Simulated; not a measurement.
**NaTe3As: one candidate structure**

Where does NaTe3As go from the start given, rhombohedral perovskite type (R-3c, No. 167)?

Method: DFT PBE, scalar-relativistic, plane waves, PAW.

## 1. The starting structure

The structure is trigonal, space group R-3c (No. 167). Conventional cell: a = 6.821 Å, b = 6.821 Å, c = 16.670 Å, α = 90.00°, β = 90.00°, γ = 120.00°. Na (site symmetry 32) is surrounded by 12 Te at 3.24 to 3.58 Å. Te (site symmetry 2) has 2 As at 2.42 Å and 3 Na at 3.24 to 3.41 Å and 4 Te at 3.41 Å as nearest neighbours. As (site symmetry -3) has 6 Te at 2.42 Å as nearest neighbours.

Structure file:

```xyz
10
Lattice="3.4103 1.9689 5.5566 -3.4103 1.9689 5.5566 0.0000 -3.9379 5.5566" Properties=species:S:1:pos:R:3 pbc="T T T"
Na    0.0000    0.0000   12.5024
Na    0.0000    0.0000    4.1675
Te   -0.1705   -1.9689    6.9458
Te   -1.6199    1.1321    6.9458
Te    0.1705    1.9689    9.7241
Te   -1.7904   -0.8368    9.7241
Te    1.6199   -1.1321    9.7241
Te    1.7904    0.8368    6.9458
As    0.0000    0.0000    8.3349
As    0.0000    0.0000    0.0000
```

## 2. Probe: one point at the start

File input.yaml:

```yaml
crystal:
  lattice:
    - [3.4103156231, 1.968946643, 5.5566087889]
    - [-3.4103156231, 1.968946643, 5.5566087889]
    - [0.0, -3.937893286, 5.5566087889]
  atoms:
    - { symbol: Na, position: [0.75, 0.75, 0.75] }
    - { symbol: Na, position: [0.25, 0.25, 0.25] }
    - { symbol: Te, position: [0.225, 0.275, 0.75] }
    - { symbol: Te, position: [0.275, 0.75, 0.225] }
    - { symbol: Te, position: [0.775, 0.725, 0.25] }
    - { symbol: Te, position: [0.25, 0.775, 0.725] }
    - { symbol: Te, position: [0.725, 0.25, 0.775] }
    - { symbol: Te, position: [0.75, 0.225, 0.275] }
    - { symbol: As, position: [0.5, 0.5, 0.5] }
    - { symbol: As, position: [0.0, 0.0, 0.0] }
basis:
  ecutwfc: 420
kpoints:
  mp_grid: { grid: [3, 3, 3] }
hamiltonian:
  xc: pbe
scf:
  occupations: { method: gaussian, width: 0.1 }
  lower_state_search: "off"
output:
  forces: true
  stress: true
  eigenvalues: true
```

Run with:

```
dft run input.yaml --threads 1 --pin off --max-ram 2560MiB --backend cpu --events-out ev --progress --plain --runs-dir out
```

Standard output, cut to the lines that bear on the results:

```text
Warning: RAYON_NUM_THREADS=1 ignored (pool sized by the plan → 1); use --threads N
[...]
Pseudopotentials: kind: paw
Pseudopotential: Na, paw, valence charge 9, recommended cutoff 420 eV (normal), Na.paw
Pseudopotential: Te, paw, valence charge 16, recommended cutoff 420 eV (normal), Te.paw
Pseudopotential: As, paw, valence charge 15, recommended cutoff 420 eV (normal), As.paw
Functional definition: PBE
[...]
Crystal: 10 atoms, lattice volume = 223.867 Å³
Basis set: ecut = 420 eV, 4369 PW (Γ), exchange–correlation on 96×96×96 points (8 copies of the dense FFT grid, shifted against one another)
Bands: 87, of which v1, the nominal top of the filled ones, is band 72 counted from 1 (71 counted from 0)
[...]
Entropy (-TS):   -0.041860 eV (-4.186 meV/atom)
Fermi energy:    12.083044 eV
[...]
--- Forces (eV/Å), atoms counted from 1 ---
  atom   1  Na     0.00000000     0.00000000    -0.00000000
  atom   2  Na    -0.00000000    -0.00000000     0.00000000
  atom   3  Te    -0.60651208     0.00000000    -0.00000000
  atom   4  Te     0.30325604     0.52525487    -0.00000000
  atom   5  Te     0.60651208     0.00000000     0.00000000
  atom   6  Te    -0.30325604     0.52525487    -0.00000000
  atom   7  Te    -0.30325604    -0.52525487     0.00000000
  atom   8  Te     0.30325604    -0.52525487     0.00000000
[...]
--- Stress (GPa, compression-positive) ---
       34.577721      -0.000000       0.000000
       -0.000000      34.577721      -0.000000
        0.000000      -0.000000      34.590009
  P = ⅓ Tr σ = 34.5818 GPa (345.818 kbar)
--- Band table (eV; the first three rows and the last of 6) ---
[...]
```

Wall time 9.6 s (1 thread of Arm Neoverse V1, shared host); peak memory 0.53 GiB.

From the probe: pressure 34.6 GPa, largest force 0.61 eV/Å, gap on this mesh none (metal). Stress or forces are large, so a loose relaxation on a coarse mesh comes first.

(Part 1 of 4 ends here.)
